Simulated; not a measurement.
**GaH2F (SMILES [H][Ga]([H])[F]) at 6 levels**

We compute a comparison of 6 runs (HSE06/STO-3G, UB3LYP/STO-3G, UPBE0/STO-3G, MP2/STO-3G, UMP2/STO-3G, FCI/STO-3G) of GaH2F. 

Program for the calculation: unnamed code.

84 further runs of the same task are left out: 38 that didn't finish, 46 set aside as unsound or not needed.

### 1 Starting point

The species is GaH2F (4 atoms), meant as a singlet with charge 0. As SMILES, `[H][Ga]([H])[F]`. The H3–Ga1 distance was set to 3.086 Å, away from the relaxed value. At this shape a bond of the SMILES string is far longer than usual.

Bond lengths: Ga1–F4 1.732 Å, Ga1–H2 1.543 Å. Angles: H2–Ga1–F4 115.6°.

### 2 The energy at HSE06/STO-3G (run 1)

Contents of run.yaml:

```yaml
crystal:
  periodic: [false, false, false]
  atoms:
    - {symbol: Ga, position_ang: [0.899907, -1.203025, 0.020559]}
    - {symbol: H, position_ang: [2.435577, -1.348245, 0.033639]}
    - {symbol: H, position_ang: [-0.797470, 1.373580, -0.018980]}
    - {symbol: F, position_ang: [0.008007, -2.687165, 0.024079]}
basis:
  gaussian: {orbitals: STO-3G}
hamiltonian: {xc: hse06}
accuracy: high
```

Run with:

```bash
dft run run.yaml --threads 1 --pin off --max-ram 2610MiB --events-out events.jsonl --progress --plain --runs-dir runs
```

The program printed:

```text
Warning: RAYON_NUM_THREADS=1 ignored (pool sized by the plan → 1); use --threads N
Functional definition: HSE06
  name "HSE06"
  parameter a = 0.25
  parameter omega = 0.11/bohr
  exchange = pbe_x - a*pbe_x_sr(omega) + a*exact_x_sr(omega)
  correlation = pbe_c
352 factors; integrals over basis functions are off by at most 6.0e-9 eV
50 factors; integrals over basis functions are off by at most 1.1e-9 eV
mean field evaluation 1: about -53923.0270 eV, gradient 3.3e2 eV
mean field evaluation 2: about -54195.1302 eV, gradient 1.9e2 eV
mean field evaluation 4: about -54331.6660 eV, gradient 2.0e2 eV
mean field evaluation 8: about -54401.9541 eV, gradient 5.2e1 eV
mean field evaluation 16: about -54458.1998 eV, gradient 8.1e-4 eV
mean field -54458.19983086 eV, -2001.3019306905 hartree, gradient 2.2e-8 eV, S^2 0.000000; 2 other end points of the search recorded, 0 dependent functions left out
reference -54458.19983277 eV, -2001.3019307606 hartree; 21, 21 occupied and 4, 4 virtual orbitals, 352 factors
Total energy: -54458.19983277 eV, -2001.3019307606 hartree
```

Run time: 2.2 s. Hardware: 1 thread of Arm Neoverse V1, shared host; peak memory 0.092 GiB.

### 3 A single-point energy at UB3LYP/STO-3G (run 2)

Changes to run.yaml since step 2:

```diff
@@ -9,3 +9,4 @@
   gaussian: {orbitals: STO-3G}
-hamiltonian: {xc: hse06}
+magnetization: {spin_polarized: true, initial_magnetization: 0}
+hamiltonian: {xc: {name: B3LYP}}
 accuracy: high
```

Run with:

```bash
dft run run.yaml --threads 1 --pin off --max-ram 2610MiB --events-out events.jsonl --progress --plain --runs-dir runs
```

The program printed:

```text
Warning: RAYON_NUM_THREADS=1 ignored (pool sized by the plan → 1); use --threads N
Functional definition: B3LYP
  name "B3LYP"
  parameter a0 = 0.2
  parameter ax = 0.72
  parameter ac = 0.81
  exchange = (1 - a0 - ax)*slater_x + ax*b88_x + a0*exact_x
  correlation = (1 - ac)*vwn_rpa_c + ac*lyp_c
352 factors; integrals over basis functions are off by at most 6.0e-9 eV
mean field evaluation 1: about -53911.3430 eV, gradient 2.2e2 eV
mean field evaluation 2: about -54201.2227 eV, gradient 1.4e2 eV
mean field evaluation 4: about -54345.4082 eV, gradient 1.4e2 eV
mean field evaluation 8: about -54410.0153 eV, gradient 3.8e1 eV
mean field evaluation 16: about -54466.3606 eV, gradient 2.1e-2 eV
mean field evaluation 32: about -54467.9518 eV, gradient 1.8e-8 eV
mean field evaluation 64: about -54467.8955 eV, gradient 2.2e0 eV
mean field -54467.95181460 eV, -2001.6603094827 hartree, gradient 1.8e-8 eV, S^2 0.952933; 8 other end points of the search recorded, 0 dependent functions left out
reference -54467.95184171 eV, -2001.6603104790 hartree; 21, 21 occupied and 4, 4 virtual orbitals, 352 factors
Total energy: -54467.95184171 eV, -2001.6603104790 hartree
```

Wall time 5.7 s (1 thread of Arm Neoverse V1, shared host); peak memory 0.13 GiB.

Runs 3 to 5 aren't shown in full; the table further down has their settings and results.

### 4 A single-point energy at FCI/STO-3G (run 6)

Contents of job.yaml:

```yaml
crystal:
  periodic: [false, false, false]
  atoms:
    - {symbol: Ga, position_ang: [0.899907, -1.203025, 0.020559]}
    - {symbol: H, position_ang: [2.435577, -1.348245, 0.033639]}
    - {symbol: H, position_ang: [-0.797470, 1.373580, -0.018980]}
    - {symbol: F, position_ang: [0.008007, -2.687165, 0.024079]}
basis:
  gaussian:
    orbitals: STO-3G
correlation:
  method: fci
  frozen_orbitals: {F: 1, Ga: 9, H: 0}
accuracy: high
```

Run with:

```bash
dft run job.yaml --threads 1 --pin off --max-ram 2610MiB --events-out events.jsonl --progress --plain --runs-dir runs
```

The program printed:

```text
Warning: RAYON_NUM_THREADS=1 ignored (pool sized by the plan → 1); use --threads N
Functional definition: HF
  name "HF"
  exchange = exact_x
  correlation = 0
352 factors; integrals over basis functions are off by at most 6.0e-9 eV
mean field evaluation 1: about -54411.7369 eV, gradient 2.7e1 eV
mean field evaluation 2: about -54411.7813 eV, gradient 2.7e1 eV
mean field evaluation 4: about -54417.0827 eV, gradient 3.1e0 eV
mean field evaluation 8: about -54417.1959 eV, gradient 1.2e-1 eV
mean field evaluation 16: about -54417.1905 eV, gradient 2.0e-8 eV
mean field -54417.19047615 eV, -1999.7948647021 hartree, gradient 2.0e-8 eV, S^2 0.000000; 2 other end points of the search recorded, 0 dependent functions left out; unrestricted orbitals would lower it
mean field evaluation 32: about -54420.3826 eV, gradient 3.5e0 eV
unrestricted determinant -54423.38231295 eV, -2000.0224105074 hartree, S^2 1.3207
10 core orbitals not correlated: weight in the atoms' cores, before any rotation towards them, 1.000 or more for the frozen orbitals, at most 0.000 for the correlated occupied ones
reference -54417.19047615 eV, -1999.7948647021 hartree; 11, 11 occupied and 4, 4 virtual orbitals, 352 factors
state -54425.51613655 eV, -2000.1008270785 hartree
Total energy: -54425.51613655 eV, -2000.1008270785 hartree
```

It took 35 s on 1 thread of Arm Neoverse V1, shared host; peak memory 0.35 GiB.

### 5 All runs side by side

| run | level | frozen core orbitals | energy (Eh) | wall time |
| --- | --- | --- | --- | --- |
| 1 | HSE06/STO-3G | – | -2001.301931 | 2.2 s |
| 2 | UB3LYP/STO-3G | – | -2001.660310 | 5.7 s |
| 3 | UPBE0/STO-3G | – | -2001.380467 | 5.1 s |
| 4 | MP2/STO-3G | 10 | -1999.934704 | 0.48 s |
| 5 | UMP2/STO-3G | 10 | -2000.074962 | 2 s |
| 6 | FCI/STO-3G | 10 | -2000.100827 | 35 s |

### 6 Outcome

```
                                           quantity           value
                                run 6: total energy  -2000.10083 Eh
run 6: correlation energy (10 core orbitals frozen)      -306.0 mEh
```

Against full CI in this basis: MP2 +166.1 mEh; UMP2 +25.9 mEh. Totals of different functionals can't be ranked against each other. In run 4 the log says that unrestricted orbitals would lower the reference, so the values rest on an unstable closed-shell determinant (other closed-shell runs at this shape may share the fault). In runs 1, 2, 3, 4, 5, 6 the basis is minimal, so the values are rough. Spin contamination of the reference: run 5 ⟨S²⟩ = 1.32, run 3 ⟨S²⟩ = 0.97, run 2 ⟨S²⟩ = 0.95. Where it is this large, the reference is a mixture of spin states, and values that rest on it are in doubt. All runs together took 50 s, the longest 35 s.
